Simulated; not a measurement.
# B3Pd: structure types compared

Aim: relax 2 candidate structures of B3Pd by the same steps and rank them by energy.


Method: DFT PBE, scalar-relativistic, plane waves, PAW.

### 1 The structure to begin with

Symmetry: P6/mmm, No. 191, hexagonal system. Conventional cell: a = 3.378 Å, b = 3.378 Å, c = 3.566 Å, α = 90.00°, β = 90.00°, γ = 120.00°. Around B (site symmetry 6/mmm) lie 2 Pd at 1.78 Å. B (site symmetry -6m2) has 3 Pd at 1.95 Å and 3 B at 1.95 Å as nearest neighbours. Around Pd (site symmetry 6/mmm) lie 8 B at 1.78 to 1.95 Å.

Structure file:

```cif
data_structure
_symmetry_space_group_name_H-M 'P6/mmm'
_symmetry_Int_Tables_number 191
_cell_length_a 3.3784
_cell_length_b 3.3784
_cell_length_c 3.5655
_cell_angle_alpha 90.000
_cell_angle_beta 90.000
_cell_angle_gamma 120.000
_cell_volume 35.24
loop_
_atom_site_label
_atom_site_type_symbol
_atom_site_symmetry_multiplicity
_atom_site_Wyckoff_symbol
_atom_site_fract_x
_atom_site_fract_y
_atom_site_fract_z
_atom_site_occupancy
B1 B 1 b 0.00000 0.00000 0.50000 1
B2 B 2 c 0.33333 0.66667 0.00000 1
Pd1 Pd 1 a 0.00000 0.00000 0.00000 1
```

This is candidate A: Li3N type (P6/mmm, No. 191).

### 2 Probe: one point at the start (candidate A)

input.yaml

```yaml
crystal:
  lattice:
    - [3.3783725351, 0.0, 0.0]
    - [-1.6891862675, 2.9257564389, 0.0]
    - [0.0, 0.0, 3.5655216334]
  atoms:
    - { symbol: B, position: [0.0, 0.0, 0.5] }
    - { symbol: B, position: [0.3333333333, 0.6666666667, 0.0] }
    - { symbol: B, position: [0.6666666667, 0.3333333333, 0.0] }
    - { symbol: Pd, position: [0.0, 0.0, 0.0] }
basis:
  ecutwfc: 420
kpoints:
  mp_grid: { grid: [6, 6, 6] }
hamiltonian:
  xc: pbe
scf:
  occupations: { method: gaussian, width: 0.1 }
  lower_state_search: "off"
output:
  forces: true
  stress: true
  eigenvalues: true
```

Run with:

```
$ dft run input.yaml --threads 1 --pin off --max-ram 2560MiB --backend cpu --events-out ev --progress --plain --runs-dir out
```

The log of the run, cut to the lines that bear on the results:

```text
[...]
SCF converged after 6 iterations
Free energy (F): -7431.075955 eV
[...]
E sigma→0 (E₀):  -7431.070937 eV
Entropy (-TS):   -0.010037 eV (-2.509 meV/atom)
Fermi energy:    16.449921 eV
[...]
--- Forces (eV/Å), atoms counted from 1 ---
  atom   1  B      0.00000000     0.00000000     0.00000000
  atom   2  B      0.00000000     0.00000000     0.00000000
  atom   3  B      0.00000000    -0.00000000     0.00000000
  atom   4  Pd     0.00000000     0.00000000     0.00000000
[...]
--- Stress (GPa, compression-positive) ---
       97.635084      -0.000000       0.000000
       -0.000000      97.635084       0.000000
        0.000000       0.000000     126.906820
  P = ⅓ Tr σ = 107.3923 GPa (1073.923 kbar)
--- Band table (eV; the first three rows and the last of 28) ---
  k-point 0: bands = ["-72.3668", "-38.3780", "-38.1514", "-38.1514", "1.1058", "5.0146", "5.4449", "5.4449", "9.4693", "9.4693", "11.1396", "15.8986", "15.8986", "17.7637", "18.8448", "20.0305", "20.3707", "20.3707"]
[...]
```

Run time: 1.1 s. Hardware: 1 thread of Arm Neoverse V2, shared host; peak memory 0.28 GiB.

Read-out: pressure 107.4 GPa, largest force 0.00 eV/Å, gap on this mesh none (metal). With stress or forces this large, a rough relaxation on a coarse mesh goes ahead of the careful one.

### 3 A loose first relaxation (candidate A)

input.yaml, as its differences from that of step 2:

```diff
@@ -23 +23,6 @@
   eigenvalues: true
+relax:
+  adjacent_minimum: "off"
+  f_tol: 0.04
+  max_steps: 70
+  cell: { stress_tol: 0.4 }
```

Run with:

```
$ dft run input.yaml --threads 1 --pin off --max-ram 2560MiB --backend cpu --events-out ev --progress --plain --runs-dir out
```

The log of the run:

```text
Warning: RAYON_NUM_THREADS=1 ignored (pool sized by the plan → 1); use --threads N
Engine: dft, aarch64-unknown-linux-gnu
Pseudopotentials: kind: paw
Pseudopotential: B, paw, valence charge 3, recommended cutoff 420 eV (normal), B.paw
Pseudopotential: Pd, paw, valence charge 18, recommended cutoff 420 eV (normal), Pd.paw
Functional definition: PBE
  parameter kappa = 0.804
  parameter beta = 0.06672455060314922
  exchange = pbe_x(kappa = kappa, mu = beta*pi^2/3)
  correlation = pbe_c(beta = beta)
Crystal: 4 atoms, lattice volume = 35.243 Å³
Basis set: ecut = 420 eV, 719 PW (Γ), exchange–correlation on 48×48×48 points (8 copies of the dense FFT grid, shifted against one another)
Bands: 18, of which v1, the nominal top of the filled ones, is band 14 counted from 1 (13 counted from 0)
Symmetry: 24 space group operations
Space group: P6/mmm (ITA 191), of the structure as read, at distance tolerance 3.3e-5 Å
k-points: 28 of 216
Non-local potential: B, projectors of the file, l = 0: 2, l = 1: 2, l = 2: 1
Non-local potential: Pd, projectors of the file, l = 0: 2, l = 1: 2, l = 2: 2, l = 3: 1
PAW form: soft (Blöchl's): semilocal exchange-correlation on the pseudo side does not see the compensation charge
PAW one-centre angular grid: B, 110 points (default); XC on 64 Gauss nodes
PAW one-centre angular grid: Pd, 590 points (default); XC on 64 Gauss nodes
Initial density: superposition of atomic densities (neutral atoms: chi_scale 0, normalization atom), corrected by the library's trained network
Initial wavefunctions: pseudopotential atomic-orbital guess
Functional: x = pbe(κ = 0.804, μ = 0.2195149727645171), c = pbe(β = 0.06672455060314922)
SCF iter   1: F=—  HF=-7431.377255 eV  |F-HF|=—  |Δ(HF+E_count)|=         —  Δρ=5.29e-2  dr2=1.28e0  ethr=1.77e-3  ⟨swp⟩=5.7  Hψ=2563  notcnv=0
preconditioner: auto → none  [metal: Δε(μ)=0.086 eV  Ē_g=10.970 eV  σ=0.100 eV  W_gap=0.45  n_scr=8 (ndim 8)  ℏωp=27.3 eV  f_vac=0.000  D(μ)=2.22/eV (n_scr^D=20)  sad-step TF]
SCF iter   2: F=—  HF=-7431.158770 eV  |F-HF|=—  |Δ(HF+E_count)|=   2.18e-1  Δρ=2.53e-2  dr2=3.44e-1  ethr=1.77e-3  ⟨swp⟩=2.6  Hψ=969  notcnv=0  defer=12
SCF iter   3: F=—  HF=-7431.076308 eV  |F-HF|=—  |Δ(HF+E_count)|=   8.25e-2  Δρ=3.41e-3  dr2=4.71e-3  ethr=1.27e-3  ⟨swp⟩=2.0  Hψ=790  notcnv=0  defer=13
SCF iter   4: F=—  HF=-7431.075900 eV  |F-HF|=—  |Δ(HF+E_count)|=   4.08e-4  Δρ=4.17e-4  dr2=2.02e-5  ethr=1.75e-5  ⟨swp⟩=2.2  Hψ=887  notcnv=0  defer=14
SCF iter   5: F=—  HF=-7431.075955 eV  |F-HF|=—  |Δ(HF+E_count)|=   5.45e-5  Δρ=8.99e-5  dr2=1.91e-6  ethr=7.50e-8  ⟨swp⟩=2.2  Hψ=830  notcnv=0  defer=14
SCF iter   6: F=-7431.075955 eV  HF=-7431.075955 eV  |F-HF|=8.57e-9  |Δ(HF+E_count)|=   5.75e-7  Δρ=1.02e-5  dr2=2.62e-8  ethr=3.70e-10  ⟨swp⟩=5.5  Hψ=2524  notcnv=0
SCF 1 converged in 6 iterations: F = -7431.075955 eV  dr2 = 2.62e-8
relax step   1: F+E_penalty+E_count = -7431.07595508 eV  Δ(F+E_penalty+E_count) = +0.000e0 eV  max|allowed force component| = 5.089e-17 eV/Å  Δτ_max = 0.0000 Å  P = +107.392 GPa  Ω = 35.243 Å³  (6 SCF iters, dr2 threshold 1.00e-7 eV, accepted)
Crystal: 4 atoms, lattice volume = 39.593 Å³
Basis set: ecut = 420 eV, 775 PW (Γ), exchange–correlation on 48×48×48 points (8 copies of the dense FFT grid, shifted against one another)
Initial density: handed on by an earlier stage of this run
Initial wavefunctions: those handed on with the density
iter 1 solved again at ethr=1.40e-3 eV; its pass at ethr=3.10e-3 eV (dr2=3.77e-1 eV) is discarded
SCF iter   1: F=—  HF=-7433.371580 eV  |F-HF|=—  |Δ(HF+E_count)|=         —  Δρ=2.67e-2  dr2=3.84e-1  ethr=1.40e-3  ⟨swp⟩=1.0  Hψ=3057  notcnv=0
preconditioner: auto → none  [insulator: Δε(μ)=0.129 eV  Ē_g=9.872 eV  σ=0.100 eV  W_gap=0.54  n_scr=8 (ndim 8)  ℏωp=25.7 eV  f_vac=0.000  D(μ)=2.21/eV (n_scr^D=20)  ε∞_Penn≈7.8]
SCF iter   2: F=—  HF=-7433.277842 eV  |F-HF|=—  |Δ(HF+E_count)|=   9.37e-2  Δρ=9.66e-3  dr2=1.82e-2  ethr=1.40e-3  ⟨swp⟩=2.1  Hψ=858  notcnv=0
SCF iter   3: F=—  HF=-7433.271375 eV  |F-HF|=—  |Δ(HF+E_count)|=   6.47e-3  Δρ=2.82e-3  dr2=2.76e-3  ethr=6.74e-5  ⟨swp⟩=2.3  Hψ=1102  notcnv=0
SCF iter   4: F=—  HF=-7433.270772 eV  |F-HF|=—  |Δ(HF+E_count)|=   6.03e-4  Δρ=3.33e-4  dr2=2.30e-5  ethr=1.02e-5  ⟨swp⟩=2.1  Hψ=735  notcnv=0
SCF iter   5: F=—  HF=-7433.270809 eV  |F-HF|=—  |Δ(HF+E_count)|=   3.65e-5  Δρ=2.57e-5  dr2=2.12e-7  ethr=8.54e-8  ⟨swp⟩=2.3  Hψ=788  notcnv=0
SCF iter   6: F=-7433.270809 eV  HF=-7433.270809 eV  |F-HF|=1.36e-9  |Δ(HF+E_count)|=   2.30e-8  Δρ=4.22e-6  dr2=2.88e-9  ethr=7.84e-10  ⟨swp⟩=3.2  Hψ=1891  notcnv=0
SCF 2 converged in 6 iterations: F = -7433.270809 eV  dr2 = 2.88e-9
relax step   2: F+E_penalty+E_count = -7433.27080886 eV  Δ(F+E_penalty+E_count) = -2.195e0 eV  max|allowed force component| = 2.059e-16 eV/Å  Δτ_max = 0.0000 Å  P = +55.381 GPa  Ω = 39.593 Å³  energy of the carried Pulay correction = -6.675e-3 eV  (6 SCF iters, dr2 threshold 4.00e-7 eV, accepted)
Crystal: 4 atoms, lattice volume = 44.078 Å³
Basis set: ecut = 420 eV, 853 PW (Γ), exchange–correlation on 48×48×48 points (8 copies of the dense FFT grid, shifted against one another)
iter 1 solved again at ethr=1.36e-3 eV; its pass at ethr=3.10e-3 eV (dr2=3.68e-1 eV) is discarded
SCF iter   1: F=—  HF=-7434.440404 eV  |F-HF|=—  |Δ(HF+E_count)|=         —  Δρ=2.45e-2  dr2=3.74e-1  ethr=1.36e-3  ⟨swp⟩=1.0  Hψ=2993  notcnv=0
preconditioner: auto → none  [insulator: Δε(μ)=0.154 eV  Ē_g=9.058 eV  σ=0.100 eV  W_gap=0.70  n_scr=8 (ndim 8)  ℏωp=24.4 eV  f_vac=0.000  D(μ)=1.39/eV (n_scr^D=8)  ε∞_Penn≈8.2]
SCF iter   2: F=—  HF=-7434.354385 eV  |F-HF|=—  |Δ(HF+E_count)|=   8.60e-2  Δρ=8.19e-3  dr2=1.47e-2  ethr=1.36e-3  ⟨swp⟩=2.1  Hψ=845  notcnv=0
SCF iter   3: F=—  HF=-7434.349004 eV  |F-HF|=—  |Δ(HF+E_count)|=   5.38e-3  Δρ=2.51e-3  dr2=2.47e-3  ethr=5.46e-5  ⟨swp⟩=2.6  Hψ=1112  notcnv=0
SCF iter   4: F=—  HF=-7434.348461 eV  |F-HF|=—  |Δ(HF+E_count)|=   5.44e-4  Δρ=2.98e-4  dr2=1.81e-5  ethr=9.16e-6  ⟨swp⟩=2.2  Hψ=737  notcnv=0
SCF iter   5: F=—  HF=-7434.348541 eV  |F-HF|=—  |Δ(HF+E_count)|=   8.01e-5  Δρ=2.93e-5  dr2=2.76e-7  ethr=6.69e-8  ⟨swp⟩=2.4  Hψ=813  notcnv=0
SCF iter   6: F=-7434.348541 eV  HF=-7434.348541 eV  |F-HF|=1.52e-9  |Δ(HF+E_count)|=   6.27e-8  Δρ=4.23e-6  dr2=2.91e-9  ethr=1.02e-9  ⟨swp⟩=3.3  Hψ=1860  notcnv=0
SCF 3 converged in 6 iterations: F = -7434.348541 eV  dr2 = 2.91e-9
relax step   3: F+E_penalty+E_count = -7434.34854077 eV  Δ(F+E_penalty+E_count) = -1.078e0 eV  max|allowed force component| = 3.585e-17 eV/Å  Δτ_max = 0.0000 Å  P = +22.088 GPa  Ω = 44.078 Å³  energy of the carried Pulay correction = -1.277e-2 eV  (6 SCF iters, dr2 threshold 4.00e-7 eV, accepted)
[... 11 lines left out ...]
relax step   4: F+E_penalty+E_count = -7434.66010703 eV  Δ(F+E_penalty+E_count) = -3.116e-1 eV  max|allowed force component| = 2.197e-17 eV/Å  Δτ_max = 0.0000 Å  P = +2.440 GPa  Ω = 48.130 Å³  energy of the carried Pulay correction = -1.763e-2 eV  (6 SCF iters, dr2 threshold 4.00e-7 eV, accepted)
[... 13 lines left out ...]
relax step   5: F+E_penalty+E_count = -7434.66460255 eV  Δ(F+E_penalty+E_count) = -4.496e-3 eV  max|allowed force component| = 3.585e-17 eV/Å  Δτ_max = 0.0000 Å  P = -0.012 GPa  Ω = 48.762 Å³  energy of the carried Pulay correction = -1.835e-2 eV  (6 SCF iters, dr2 threshold 4.00e-7 eV, accepted)
[... 11 lines left out ...]
relax step   6: F+E_penalty+E_count = -7434.75066222 eV  Δ(F+E_penalty+E_count) = -8.606e-2 eV  max|allowed force component| = 5.320e-17 eV/Å  Δτ_max = 0.0000 Å  P = +2.240 GPa  Ω = 48.762 Å³  stress off target by 3.63e0 GPa  SCF on the basis re-selected at this cell (its energy is not comparable with the rows above)  (6 SCF iters)
[... 14 lines left out ...]
relax step   7: F+E_penalty+E_count = -7434.75654004 eV  Δ(F+E_penalty+E_count) = -5.878e-3 eV  max|allowed force component| = 4.626e-17 eV/Å  Δτ_max = 0.0000 Å  P = +0.296 GPa  Ω = 49.393 Å³  energy of the carried Pulay correction = -7.075e-4 eV  (6 SCF iters, dr2 threshold 4.00e-7 eV, accepted)
[... 12 lines left out ...]
relax step   8: F+E_penalty+E_count = -7434.75656085 eV  Δ(F+E_penalty+E_count) = -2.081e-5 eV  max|allowed force component| = 8.095e-18 eV/Å  Δτ_max = 0.0000 Å  P = +0.014 GPa  Ω = 49.491 Å³  energy of the carried Pulay correction = -8.228e-4 eV  (6 SCF iters, dr2 threshold 4.00e-7 eV, accepted)
iter 1 solved again at ethr=1.86e-8 eV; its pass at ethr=3.10e-3 eV (dr2=5.02e-6 eV) is discarded
SCF iter   1: F=—  HF=-7434.757213 eV  |F-HF|=—  |Δ(HF+E_count)|=         —  Δρ=1.22e-4  dr2=2.33e-7  ethr=1.86e-8  ⟨swp⟩=3.5  Hψ=3966  notcnv=0
preconditioner: auto → none  [insulator: Δε(μ)=0.115 eV  Ē_g=8.062 eV  σ=0.100 eV  W_gap=0.51  n_scr=8 (ndim 8)  ℏωp=23.0 eV  f_vac=0.000  D(μ)=1.87/eV (n_scr^D=20)  ε∞_Penn≈9.1]
SCF iter   2: F=—  HF=-7434.757269 eV  |F-HF|=—  |Δ(HF+E_count)|=   5.55e-5  Δρ=6.08e-5  dr2=5.67e-8  ethr=8.61e-10  ⟨swp⟩=2.5  Hψ=830  notcnv=0
SCF iter   3: F=—  HF=-7434.757285 eV  |F-HF|=—  |Δ(HF+E_count)|=   1.63e-5  Δρ=6.42e-6  dr2=6.42e-9  ethr=2.10e-10  ⟨swp⟩=2.0  Hψ=751  notcnv=0
iter 4 did not close the SCF: its close was put off for the readings that it lacked (scf_convergence_deferred on its scf_iter line)
SCF iter   4: F=-7434.757285 eV  HF=-7434.757285 eV  |F-HF|=1.85e-9  |Δ(HF+E_count)|=   1.28e-7  Δρ=7.64e-7  dr2=3.41e-11  ethr=2.38e-11  ⟨swp⟩=2.5  Hψ=844  notcnv=0
iter 5 did not close the SCF: its close was put off for the readings that it lacked (scf_convergence_deferred on its scf_iter line)
SCF iter   5: F=-7434.757285 eV  HF=-7434.757285 eV  |F-HF|=2.73e-12  |Δ(HF+E_count)|=   1.85e-9  Δρ=8.15e-8  dr2=1.21e-12  ethr=1.00e-12  ⟨swp⟩=1.0  Hψ=504  notcnv=0
iter 6 did not close the SCF: its close was put off for the readings that it lacked (scf_convergence_deferred on its scf_iter line)
SCF iter   6: F=-7434.757285 eV  HF=-7434.757285 eV  |F-HF|=1.82e-12  |Δ(HF+E_count)|=  3.64e-12  Δρ=7.33e-9  dr2=1.88e-14  ethr=1.00e-12  ⟨swp⟩=1.0  Hψ=504  notcnv=0
iter 7 did not close the SCF: its close was put off for the readings that it lacked (scf_convergence_deferred on its scf_iter line)
SCF iter   7: F=-7434.757285 eV  HF=-7434.757285 eV  |F-HF|=2.73e-12  |Δ(HF+E_count)|=  3.64e-12  Δρ=1.62e-9  dr2=9.58e-16  ethr=1.00e-12  ⟨swp⟩=1.0  Hψ=504  notcnv=0
SCF iter   8: F=-7434.757285 eV  HF=-7434.757285 eV  |F-HF|=2.73e-12  |Δ(HF+E_count)|=  2.73e-12  Δρ=3.96e-10  dr2=6.72e-17  ethr=1.00e-12  ⟨swp⟩=1.0  Hψ=1120  notcnv=0
SCF 9 converged in 8 iterations: F = -7434.757285 eV  dr2 = 6.72e-17
relax step   9: F+E_penalty+E_count = -7434.75728523 eV  Δ(F+E_penalty+E_count) = -7.244e-4 eV  max|allowed force component| = 1.156e-17 eV/Å  Δτ_max = 0.0000 Å  P = +0.001 GPa  Ω = 49.491 Å³  stress off target by 1.44e-2 GPa  SCF on the basis re-selected at this cell (its energy is not comparable with the rows above)  (8 SCF iters)
basis re-selected at this cell: Δ(F+E_penalty+E_count) = -7.244e-4 eV, ΔP = -0.013 GPa vs the last step (what re-selecting the basis moved, of the pressure what is left beyond the Pulay correction that the steps carried, after the strain that the cell walked since its last selection, with what the two solves' SCF thresholds leave and, on support functions, any second-order correction that the steps lacked; it is no measure of the basis error at this ecutwfc). This SCF's stress stands 1.44e-2 GPa from its target on what of the cell is left free (relax.cell.stress_tol is 4.00e-1 GPa) and its largest allowed force component is 1.16e-17 eV/Å (relax.f_tol is 4.00e-2 eV/Å): within both
SCF converged after 8 iterations
Free energy (F): -7434.757285 eV
Harris-Foulkes:  -7434.757285 eV  (|F-HF|=2.73e-12)
Internal energy: -7434.747940 eV  (E = F + TS)
E sigma→0 (E₀):  -7434.752613 eV
Entropy (-TS):   -0.009345 eV (-2.336 meV/atom)
Fermi energy:    10.585711 eV
--- Per-component energies (eV) ---
  E_band       = -323.533938
  E_kinetic    = 639.220629
  E_local      = -3237.310316  (includes V_loc(G=0)·N_el)
  E_nonlocal   = 248.765749
  E_hartree    = 1339.203299
  E_xc         = -259.908723
  E_vxc        = -319.523191  (∫ρ·V_xc dr)
  E_paw        = -3982.781804  (= ΣΔE_a)
  E_vpaw       = -333.093570  (= ΣTr[D̂ρ^β])
  E_aug_tail   = 0.000165  (compensation charges beyond the density's cutoff)
  E_ewald      = -2181.936938
  E_smearing   = -0.009345  (= −TS)
  E_closure    = -0.000000  (closes the sum)
  Σ components = -7434.757285   (vs F -7434.757285, Δ=0.00e0)
--- Forces (eV/Å), atoms counted from 1 ---
  atom   1  B      0.00000000     0.00000000     0.00000000
  atom   2  B     -0.00000000     0.00000000     0.00000000
  atom   3  B      0.00000000    -0.00000000     0.00000000
  atom   4  Pd    -0.00000000     0.00000000     0.00000000
  max |Σ_I F_I| component: 9.25e-18 eV/Å
--- Stress (GPa, compression-positive) ---
       -0.004984      -0.000000       0.000000
       -0.000000      -0.004984       0.000000
        0.000000       0.000000       0.014361
  P = ⅓ Tr σ = 0.0015 GPa (0.015 kbar)
--- Band table (eV; the first three rows and the last of 28) ---
  k-point 0: bands = ["-76.7320", "-42.4535", "-42.4535", "-42.4495", "-2.1690", "1.8036", "2.3523", "2.3523", "5.4389", "5.4389", "6.2430", "10.7176", "10.7176", "10.7476", "10.8579", "13.2126", "13.3391", "13.3391"]
  k-point 1: bands = ["-76.7320", "-42.4534", "-42.4534", "-42.4492", "-2.0645", "1.8670", "2.3594", "2.3594", "5.3275", "5.3275", "5.5049", "10.8015", "10.9474", "11.0735", "11.0735", "13.3628", "13.3628", "13.9181"]
  k-point 2: bands = ["-76.7320", "-42.4534", "-42.4534", "-42.4488", "-1.8352", "2.0743", "2.3734", "2.3734", "4.2371", "5.1270", "5.1270", "10.8252", "10.9188", "11.9391", "11.9391", "13.4128", "13.4128", "14.0924"]
  k-point 27: bands = ["-76.7316", "-42.4622", "-42.4622", "-42.4474", "1.6031", "1.6031", "2.9740", "3.9006", "3.9006", "4.0048", "4.7052", "5.6705", "5.6705", "10.1232", "10.1232", "14.1656", "14.1656", "15.5157"]
--- Relaxed structure (7 steps of the walk, 7 accepted, 2 SCFs on fresh bases) ---
  F+E_penalty+E_count = -7434.75728523 eV   max|allowed force component| = 1.156e-17 eV/Å   (the final SCF, on the basis selected at the relaxed cell)
  cell:  # Å, volume = 49.4907 Å³
    - [3.706188711511293, -3.166855950128166e-11, 0.0]
    - [-1.8530943557282205, 3.2096535754037303, 0.0]
    - [0.0, 0.0, 4.160430417213899]
  atoms:
    - { symbol: B, position: [1.0779906265292117e-34, 8.228341903372337e-35, 0.5] }
    - { symbol: B, position: [0.33333333333333326, 0.6666666666666667, 0.0] }
    - { symbol: B, position: [0.6666666666666667, 0.3333333333333333, 0.0] }
    - { symbol: Pd, position: [8.526298815115151e-35, 3.8398928882749155e-35, 0.0] }
```

Wall time 11 s (1 thread of Arm Neoverse V2, shared host); peak memory 0.31 GiB.

Relaxation path:

| step | E - E(step 1) (eV/cell) | largest force component (eV/Å) | pressure (GPa) | volume (Å³) |
| --- | --- | --- | --- | --- |
| 1 | 0.0000 | 0.0000 | 107.39 | 35.24 |
| 2 | -2.1949 | 0.0000 | 55.38 | 39.59 |
| 3 | -3.2726 | 0.0000 | 22.09 | 44.08 |
| 4 | -3.5842 | 0.0000 | 2.44 | 48.13 |
| 5 | -3.5886 | 0.0000 | -0.01 | 48.76 |
| 6 | -3.6747 | 0.0000 | 2.24 | 48.76 |
| 7 | -3.6806 | 0.0000 | 0.30 | 49.39 |
| 8 | -3.6806 | 0.0000 | 0.01 | 49.49 |
| 9 | -3.6813 | 0.0000 | 0.00 | 49.49 |

Step 1 is the start. Steps 6, 9 each repeat the geometry before them on a plane-wave basis chosen anew, so the energy can jump there without any move.

|  | before | after | change |
| --- | --- | --- | --- |
| a (Å) | 3.378 | 3.706 | +9.7 % |
| b (Å) | 3.378 | 3.706 | +9.7 % |
| c (Å) | 3.566 | 4.160 | +16.7 % |
| volume (Å³/atom) | 8.81 | 12.37 | +40.4 % |
| shortest distance (Å) | 1.783 | 2.080 | +16.7 % |
| space group (0.01 Å) | P6/mmm | P6/mmm | same |

Forces and stress were held to the start's 24 operations: a distortion of lower symmetry was not tested.

[end of part 1 of 4]
